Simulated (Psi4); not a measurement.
**PBE0/def2-TZVP (core potential, sweep point 3) run of FTl (TlF)**

What is the vertical ionisation energy of FTl (TlF) at PBE0/def2-TZVP (core potential, sweep point 3)? Input form: a Python script.

Program for the calculation: Psi4 1.11.

### 1 Starting point

FTl has 2 atoms, charge 0, and is taken as a singlet. SMILES: `[F][Tl]`. Geometry: the measured bond length.

Bond lengths: F1–Tl2 2.084 Å.

### 2 A single-point energy at PBE0/def2-TZVP (core potential, sweep point 3)

The input, run.py:

```python
import psi4

psi4.set_memory(1600000000)
psi4.set_num_threads(1)
psi4.core.set_output_file('psi4.out', False)

geom = psi4.geometry("""
0 1
F      0.000000     0.000000     0.000000
Tl     0.000000     0.000000     2.084438
symmetry c1
""")

psi4.set_options({
    'puream': True,
    'scf_type': 'pk',
    'dft_radial_points': 99,
    'dft_spherical_points': 590,
})

energy_value, wavefunction = psi4.energy("pbe0/def2-TZVP", return_wfn=True)
print(f'pbe0/def2-TZVP energy: {energy_value:.10f} Eh')
```

Command:

```bash
$ python run.py
```

psi4.out:

```text
=> Loading Basis Set <=

    Name: DEF2-TZVP
    Role: ORBITAL
    Keyword: BASIS

    !!!  WARNING: ECP capability is in beta. Please check occupations closely.  !!!

         ---------------------------------------------------------
                                   SCF
                              RKS Reference
                        1 Threads,   1525 MiB Core
         ---------------------------------------------------------

  ==> Geometry <==

    Molecular point group: c1
    Full point group: C_inf_v

    Geometry (in Angstrom), charge = 0, multiplicity = 1:

       Center              X                  Y                   Z               Mass
    ------------   -----------------  -----------------  -----------------  -----------------
         F            0.000000000000     0.000000000000    -1.907626404944    18.998403162730
         TL           0.000000000000     0.000000000000     0.176811595056   204.974427800000

  Running in c1 symmetry.

  Rotational constants: A = ************  B =      0.22315  C =      0.22315 [cm^-1]
  Rotational constants: A = ************  B =   6689.87176  C =   6689.87176 [MHz]
  Nuclear repulsion =   47.981514833557057

  Charge       = 0
  Multiplicity = 1
  Electrons    = 30
  Nalpha       = 15
  Nbeta        = 15

  ==> Algorithm <==

  SCF Algorithm Type is PK.
  DIIS enabled.
  MOM disabled.
  Fractional occupation disabled.
  Guess Type is SAD.
  Energy threshold   = 1.00e-06
  Density threshold  = 1.00e-06
  Integral threshold = 1.00e-12

  ==> Primary Basis <==

  Basis Set: DEF2-TZVP
    Blend: DEF2-TZVP
    Number of shells: 27
    Number of basis functions: 81
    Number of Cartesian functions: 95
    Spherical Harmonics?: true
    Max angular momentum: 3

  Core potential: DEF2-TZVP
    Number of shells: 4
    Number of ECP primitives: 26
    Number of ECP core electrons: 60
    Max angular momentum: 3

  ==> DFT Potential <==

   => LibXC <=

    Version 7.1.2

   => Composite Functional: PBE0 <=

    PBE0 Hyb-GGA Exchange-Correlation Functional

    Deriv               =              1
    GGA                 =           TRUE
    Meta                =          FALSE

    Exchange Hybrid     =           TRUE
    MP2 Hybrid          =          FALSE

   => Exchange Functionals <=

    0.7500   Perdew, Burke & Ernzerhof

   => Exact (HF) Exchange <=

    0.2500               HF

   => Correlation Functionals <=

    1.0000   Perdew, Burke & Ernzerhof

   => LibXC Density Thresholds  <==

    XC_HYB_GGA_XC_PBEH:  1.00E-15

   => Molecular Quadrature <=

    Radial Scheme          =       TREUTLER
    Pruning Scheme         =           NONE
    Nuclear Scheme         =       TREUTLER

    Blocking Scheme        =         OCTREE
    BS radius alpha        =              1
    Pruning alpha          =              1
    Radial Points          =             99
    Spherical Points       =            590
    Total Points           =         109773
    Total Blocks           =            918
    Max Points             =            255
    Max Functions          =             80
    Weights Tolerance      =       1.00E-15

  ==> Integral Setup <==

  Using in-core PK algorithm.
   Calculation information:
      Number of atoms:                   2
      Number of AO shells:              27
      Number of primitives:             49
      Number of atomic orbitals:        95
      Number of basis functions:        81

      Integral cutoff                 1.00e-12
      Number of threads:                 1

  Performing in-core PK
  Using 11032362 doubles for integral storage.
  We computed 67743 shell quartets total.
  Whereas there are 71631 unique shell quartets.

  ==> DiskJK: Disk-Based J/K Matrices <==

    J tasked:                  Yes
    K tasked:                  Yes
    wK tasked:                  No
    Memory [MiB]:              929
    Schwarz Cutoff:          1E-12

  Cached 100.0% of DFT collocation blocks in 0.210 [GiB].

  Minimum eigenvalue in the overlap matrix is 8.7301956008E-03.
  Reciprocal condition number of the overlap matrix is 2.2316289751E-03.
    Using symmetric orthogonalization.

  ==> Pre-Iterations <==

  SCF Guess: Superposition of Atomic Densities via on-the-fly atomic UHF (no occupation information).

   -------------------------
    Irrep   Nso     Nmo
   -------------------------
     A         81      81
   -------------------------
    Total      81      81
   -------------------------

  ==> Iterations <==

                        Total Energy        Delta E     RMS |[F,P]|

   @RKS iter SAD:  -271.15795799520333   -2.71158e+02   0.00000e+00
   @RKS iter   1:  -272.18548339811753   -1.02753e+00   8.23391e-03 DIIS/ADIIS
   @RKS iter   2:  -270.56369779182955    1.62179e+00   2.69475e-02 DIIS/ADIIS
   @RKS iter   3:  -272.33709419925248   -1.77340e+00   3.14821e-03 DIIS/ADIIS
   @RKS iter   4:  -272.35702947837723   -1.99353e-02   1.14565e-03 DIIS/ADIIS
   @RKS iter   5:  -272.35946723570197   -2.43776e-03   2.83485e-04 DIIS/ADIIS
   @RKS iter   6:  -272.35964976620005   -1.82530e-04   8.72680e-05 DIIS
   @RKS iter   7:  -272.35966473369700   -1.49675e-05   9.89062e-06 DIIS
   @RKS iter   8:  -272.35966493842147   -2.04724e-07   9.01197e-07 DIIS
  Energy and wave function converged.

  ==> Post-Iterations <==

   Electrons on quadrature grid:
      Ntotal   =   30.0000017170 ; deviation = 1.717e-06

    Orbital Energies [Eh]
    ---------------------

    Doubly Occupied:

       1A    -24.646649     2A     -5.049934     3A     -3.016911
       4A     -3.016911     5A     -3.007326     6A     -1.073225
       7A     -0.659878     8A     -0.659878     9A     -0.651866
      10A     -0.651866    11A     -0.649825    12A     -0.419989
      13A     -0.326373    14A     -0.326373    15A     -0.288834

    Virtual:

      16A     -0.055612    17A     -0.055612    18A      0.003484
      19A      0.091470    20A      0.091470    21A      0.126125
      22A      0.174705    23A      0.174705    24A      0.183907
      25A      0.203441    26A      0.203441    27A      0.231970
      28A      0.571519    29A      0.577357    30A      0.577357
      31A      0.636391    32A      0.668972    33A      0.668972
      34A      0.693936    35A      0.693936    36A      0.701195
      37A      0.701195    38A      0.808978    39A      0.808978
      40A      0.843451    41A      0.843451    42A      0.851233
      43A      0.853200    44A      0.853200    45A      0.970508
      46A      1.115286    47A      2.016097    48A      2.016098
      49A      2.051404    50A      2.051404    51A      2.091019
      52A      2.091019    53A      2.164706    54A      2.164706
      55A      2.185481    56A      2.348129    57A      2.373567
      58A      2.373567    59A      2.838977    60A      3.342625
      61A      3.342625    62A      3.495376    63A      3.990762
      64A      6.990345    65A      6.990347    66A      6.995609
      67A      6.995609    68A      7.002308    69A      7.002308
      70A      7.005909    71A      8.393207    72A      8.393270
      73A      8.500098    74A      8.500098    75A      8.724031
      76A     34.809005    77A     35.758113    78A     35.758113
      79A     35.947830    80A     56.903718    81A    129.243030

    Final Occupation by Irrep:
              A
    DOCC [    15 ]
    NA   [    15 ]
    NB   [    15 ]

  @RKS Final Energy:  -272.35966493842147

   => Energetics <=

    Nuclear Repulsion Energy =             47.9815148335570569
    One-Electron Energy =                -538.1556736134915582
    Two-Electron Energy =                 237.1755427914628740
    DFT Exchange-Correlation Energy =     -19.3610489499498755
    Empirical Dispersion Energy =           0.0000000000000000
    VV10 Nonlocal Energy =                  0.0000000000000000
    Total Energy =                       -272.3596649384214743

Computation Completed

Properties will be evaluated at   0.000000,   0.000000,   0.000000 [a0]

Properties computed using the SCF density matrix

 Multipole Moments:

 ------------------------------------------------------------------------------------
     Multipole            Electronic (a.u.)      Nuclear  (a.u.)        Total (a.u.)
 ------------------------------------------------------------------------------------

 L = 1.  Multiply by 2.5417464519 to convert [e a0] to [Debye]
 Dipole X            :          0.0000216            0.0000000            0.0000216
 Dipole Y            :         -0.0000011            0.0000000           -0.0000011
 Dipole Z            :         26.9996254          -25.4273878            1.5722376
 Magnitude           :                                                    1.5722376

 ------------------------------------------------------------------------------------

	total time  =          5 seconds =       0.08 minutes
```

On the terminal:

```text
pbe0/def2-TZVP energy: -272.3596649384 Eh
```

Run time: 6.3 s. Hardware: 1 thread of Intel Xeon Platinum 8375C at 2.90GHz (Ice Lake), shared host; peak memory 0.52 GiB.

### 3 The doublet cation

The input, calc.py:

```python
import psi4

psi4.set_memory(1600000000)
psi4.set_num_threads(1)
psi4.set_output_file('ftl.out', False)

geom = psi4.geometry("""
1 2
F      0.000000     0.000000     0.000000
Tl     0.000000     0.000000     2.084438
symmetry c1
""")

options = {'basis': 'def2-TZVP', 'reference': 'uks', 'puream': True, 'scf_type': 'pk', 'dft_radial_points': 99, 'dft_spherical_points': 590, 'maxiter': 150}
psi4.set_options(options)

energy_value = psi4.energy("pbe0")
print(f'pbe0 energy: {energy_value:.10f} Eh')
```

Command:

```bash
$ python calc.py
```

ftl.out:

```text
Psi4 1.11 release

   => Loading Basis Set <=

    Name: DEF2-TZVP
    Role: ORBITAL
    Keyword: BASIS

    !!!  WARNING: ECP capability is in beta. Please check occupations closely.  !!!

         ---------------------------------------------------------
                                   SCF
                              UKS Reference
                        1 Threads,   1525 MiB Core
         ---------------------------------------------------------

  ==> Geometry <==

    Molecular point group: c1
    Full point group: C_inf_v

    Geometry (in Angstrom), charge = 1, multiplicity = 2:

       Center              X                  Y                   Z               Mass
    ------------   -----------------  -----------------  -----------------  -----------------
         F            0.000000000000     0.000000000000    -1.907626404944    18.998403162730
         TL           0.000000000000     0.000000000000     0.176811595056   204.974427800000

  Running in c1 symmetry.

  Rotational constants: A = ************  B =      0.22315  C =      0.22315 [cm^-1]
  Rotational constants: A = ************  B =   6689.87176  C =   6689.87176 [MHz]
  Nuclear repulsion =   47.981514833557057

  Charge       = 1
  Multiplicity = 2
  Electrons    = 29
  Nalpha       = 15
  Nbeta        = 14

  ==> Algorithm <==

  SCF Algorithm Type is PK.
  DIIS enabled.
  MOM disabled.
  Fractional occupation disabled.
  Guess Type is SAD.
  Energy threshold   = 1.00e-06
  Density threshold  = 1.00e-06
  Integral threshold = 1.00e-12

  ==> Primary Basis <==

  Basis Set: DEF2-TZVP
    Blend: DEF2-TZVP
    Number of shells: 27
    Number of basis functions: 81
    Number of Cartesian functions: 95
    Spherical Harmonics?: true
    Max angular momentum: 3

  Core potential: DEF2-TZVP
    Number of shells: 4
    Number of ECP primitives: 26
    Number of ECP core electrons: 60
    Max angular momentum: 3

  ==> DFT Potential <==

   => LibXC <=

    Version 7.1.2

   => Composite Functional: PBE0 <=

    PBE0 Hyb-GGA Exchange-Correlation Functional

    Deriv               =              1
    GGA                 =           TRUE
    Meta                =          FALSE

    Exchange Hybrid     =           TRUE
    MP2 Hybrid          =          FALSE

   => Exchange Functionals <=

    0.7500   Perdew, Burke & Ernzerhof

   => Exact (HF) Exchange <=

    0.2500               HF

   => Correlation Functionals <=

    1.0000   Perdew, Burke & Ernzerhof

   => LibXC Density Thresholds  <==

    XC_HYB_GGA_XC_PBEH:  1.00E-15

   => Molecular Quadrature <=

    Radial Scheme          =       TREUTLER
    Pruning Scheme         =           NONE
    Nuclear Scheme         =       TREUTLER

    Blocking Scheme        =         OCTREE
    BS radius alpha        =              1
    Pruning alpha          =              1
    Radial Points          =             99
    Spherical Points       =            590
    Total Points           =         109773
    Total Blocks           =            918
    Max Points             =            255
    Max Functions          =             80
    Weights Tolerance      =       1.00E-15

  ==> Integral Setup <==

  Using in-core PK algorithm.
   Calculation information:
      Number of atoms:                   2
      Number of AO shells:              27
      Number of primitives:             49
      Number of atomic orbitals:        95
      Number of basis functions:        81

      Integral cutoff                 1.00e-12
      Number of threads:                 1

  Performing in-core PK
  Using 11032362 doubles for integral storage.
  We computed 67743 shell quartets total.
  Whereas there are 71631 unique shell quartets.

  ==> DiskJK: Disk-Based J/K Matrices <==

    J tasked:                  Yes
    K tasked:                  Yes
    wK tasked:                  No
    Memory [MiB]:              929
    Schwarz Cutoff:          1E-12

  Cached 100.0% of DFT collocation blocks in 0.210 [GiB].

  Minimum eigenvalue in the overlap matrix is 8.7301956008E-03.
  Reciprocal condition number of the overlap matrix is 2.2316289751E-03.
    Using symmetric orthogonalization.

  ==> Pre-Iterations <==

  SCF Guess: Superposition of Atomic Densities via on-the-fly atomic UHF (no occupation information).

   -------------------------
    Irrep   Nso     Nmo
   -------------------------
     A         81      81
   -------------------------
    Total      81      81
   -------------------------

  ==> Iterations <==

                        Total Energy        Delta E     RMS |[F,P]|

   @UKS iter SAD:  -271.15795799520333   -2.71158e+02   0.00000e+00
   @UKS iter   1:  -271.86695642166040   -7.08998e-01   6.08101e-03 DIIS/ADIIS
   @UKS iter   2:  -271.21445637937637    6.52500e-01   1.75434e-02 DIIS/ADIIS
   @UKS iter   3:  -271.97094134283805   -7.56485e-01   1.81166e-03 DIIS/ADIIS
   @UKS iter   4:  -271.97581727062624   -4.87593e-03   1.35584e-03 DIIS/ADIIS
   @UKS iter   5:  -271.97981514831241   -3.99788e-03   5.84858e-04 DIIS/ADIIS
   @UKS iter   6:  -271.98095992313768   -1.14477e-03   1.10866e-04 DIIS/ADIIS
   @UKS iter   7:  -271.98099425274359   -3.43296e-05   4.14903e-05 DIIS
   @UKS iter   8:  -271.98100018118845   -5.92844e-06   1.03429e-05 DIIS
   @UKS iter   9:  -271.98100068485928   -5.03671e-07   4.26880e-06 DIIS
   @UKS iter  10:  -271.98100074585409   -6.09948e-08   6.94686e-07 DIIS
  Energy and wave function converged.

  ==> Post-Iterations <==

   Electrons on quadrature grid:
      Nalpha   =   15.0000009301 ; deviation = 9.301e-07
      Nbeta    =   14.0000010682 ; deviation = 1.068e-06
      Ntotal   =   29.0000019982 ; deviation = 1.998e-06

   @Spin Contamination Metric:   1.204174861E-02
   @S^2 Expected:                7.500000000E-01
   @S^2 Observed:                7.620417486E-01
   @S   Expected:                5.000000000E-01
   @S   Observed:                5.000000000E-01

    Orbital Energies [Eh]
    ---------------------

    Alpha Occupied:

       1A    -25.032552     2A     -5.346961     3A     -3.311043
       4A     -3.310980     5A     -3.310980     6A     -1.445212
       7A     -0.959754     8A     -0.950908     9A     -0.950908
      10A     -0.948821    11A     -0.948821    12A     -0.763235
      13A     -0.669705    14A     -0.669705    15A     -0.615159

    Alpha Virtual:

      16A     -0.286306    17A     -0.286306    18A     -0.226444
      19A     -0.061784    20A     -0.061784    21A     -0.055976
      22A     -0.030603    23A     -0.023789    24A     -0.023789
      25A     -0.006680    26A     -0.006680    27A      0.020266
      28A      0.324855    29A      0.349222    30A      0.349222
      31A      0.371354    32A      0.395988    33A      0.395988
      34A      0.432973    35A      0.432973    36A      0.437054
      37A      0.437054    38A      0.542266    39A      0.542266
      40A      0.580287    41A      0.595659    42A      0.595659
      43A      0.599496    44A      0.599496    45A      0.683467
      46A      0.845121    47A      1.710374    48A      1.710375
      49A      1.734135    50A      1.734135    51A      1.812890
      52A      1.812890    53A      1.868633    54A      1.868633
      55A      1.892488    56A      2.026964    57A      2.056594
      58A      2.056594    59A      2.524529    60A      3.011440
      61A      3.011440    62A      3.125224    63A      3.650618
      64A      6.616958    65A      6.620099    66A      6.620099
      67A      6.626686    68A      6.626689    69A      6.663472
      70A      6.663472    71A      8.043078    72A      8.043140
      73A      8.103191    74A      8.103191    75A      8.314971
      76A     34.513806    77A     35.462622    78A     35.462622
      79A     35.650018    80A     56.523184    81A    128.946609

    Beta Occupied:

       1A    -25.011347     2A     -5.343861     3A     -3.308843
       4A     -3.308843     5A     -3.307333     6A     -1.386137
       7A     -0.945678     8A     -0.945678     9A     -0.945555
      10A     -0.945555    11A     -0.943355    12A     -0.672039
      13A     -0.650058    14A     -0.650058

    Beta Virtual:

      15A     -0.470901    16A     -0.273421    17A     -0.273421
      18A     -0.199037    19A     -0.057189    20A     -0.057189
      21A     -0.042689    22A     -0.021387    23A     -0.017576
      24A     -0.017576    25A      0.002132    26A      0.002132
      27A      0.031902    28A      0.341249    29A      0.356574
      30A      0.356574    31A      0.395720    32A      0.405017
      33A      0.405017    34A      0.442835    35A      0.442835
      36A      0.445420    37A      0.445420    38A      0.546953
      39A      0.546953    40A      0.607155    41A      0.607588
      42A      0.607588    43A      0.612143    44A      0.612143
      45A      0.701253    46A      0.855299    47A      1.714413
      48A      1.714414    49A      1.753887    50A      1.753887
      51A      1.815358    52A      1.815358    53A      1.872700
      54A      1.872700    55A      1.906555    56A      2.054881
      57A      2.080407    58A      2.080407    59A      2.555650
      60A      3.025978    61A      3.025978    62A      3.199494
      63A      3.685032    64A      6.659851    65A      6.659854
      66A      6.666537    67A      6.666537    68A      6.674562
      69A      6.674562    70A      6.680863    71A      8.054072
      72A      8.054139    73A      8.173510    74A      8.173510
      75A      8.410182    76A     34.515997    77A     35.465619
      78A     35.465619    79A     35.651882    80A     56.542570
      81A    128.948075

    Final Occupation by Irrep:
              A
    DOCC [    14 ]
    SOCC [     1 ]
    NA   [    15 ]
    NB   [    14 ]

  @UKS Final Energy:  -271.98100074585409

   => Energetics <=

    Nuclear Repulsion Energy =             47.9815148335570569
    One-Electron Energy =                -528.8542899377152935
    Two-Electron Energy =                 228.0136740038138043
    DFT Exchange-Correlation Energy =     -19.1218996455096573
    Empirical Dispersion Energy =           0.0000000000000000
    VV10 Nonlocal Energy =                  0.0000000000000000
    Total Energy =                       -271.9810007458540895

  UHF NO Occupations:
  HONO-2 :   13  A 1.9998024
  HONO-1 :   14  A 1.9945994
  HONO-0 :   15  A 1.0000000
  LUNO+0 :   16  A 0.0054006
  LUNO+1 :   17  A 0.0001976
  LUNO+2 :   18  A 0.0001209
  LUNO+3 :   19  A 0.0001209

Computation Completed

Properties will be evaluated at   0.000000,   0.000000,   0.000000 [a0]

Properties computed using the SCF density matrix

 Multipole Moments:

 ------------------------------------------------------------------------------------
     Multipole            Electronic (a.u.)      Nuclear  (a.u.)        Total (a.u.)
 ------------------------------------------------------------------------------------

 L = 1.  Multiply by 2.5417464519 to convert [e a0] to [Debye]
 Dipole X            :          0.0000303            0.0000000            0.0000303
 Dipole Y            :         -0.0000017            0.0000000           -0.0000017
 Dipole Z            :         26.3084610          -25.4273878            0.8810732
 Magnitude           :                                                    0.8810732

 ------------------------------------------------------------------------------------

	total time  =          7 seconds =       0.12 minutes
```

Standard output:

```text
pbe0 energy: -271.9810007459 Eh
```

Run time: 8.1 s. Hardware: 1 thread of Intel Xeon Platinum 8375C at 2.90GHz (Ice Lake), shared host; peak memory 0.52 GiB.

### 4 Summary of results

Level: PBE0/def2-TZVP (core potential, sweep point 3).

```
                                          quantity          value
                         singlet FTl: total energy  -272.35966 Eh
                        singlet FTl: dipole moment         4.00 D
                          singlet FTl: HOMO energy       -7.86 eV
                          singlet FTl: LUMO energy       -1.51 eV
                        singlet FTl: HOMO–LUMO gap        6.35 eV
                      doublet cation: total energy  -271.98100 Eh
doublet cation: HOMO energy (highest over α and β)      -16.74 eV
 doublet cation: LUMO energy (lowest over α and β)      -12.81 eV
                              doublet cation: ⟨S²⟩          0.762
vertical ionisation energy (to the doublet cation)      10.304 eV
```

What this shows: Removing an electron at fixed nuclei costs 10.30 eV (238 kcal/mol). The negative HOMO energy of the first species, 7.86 eV, lies 2.44 eV below that difference.
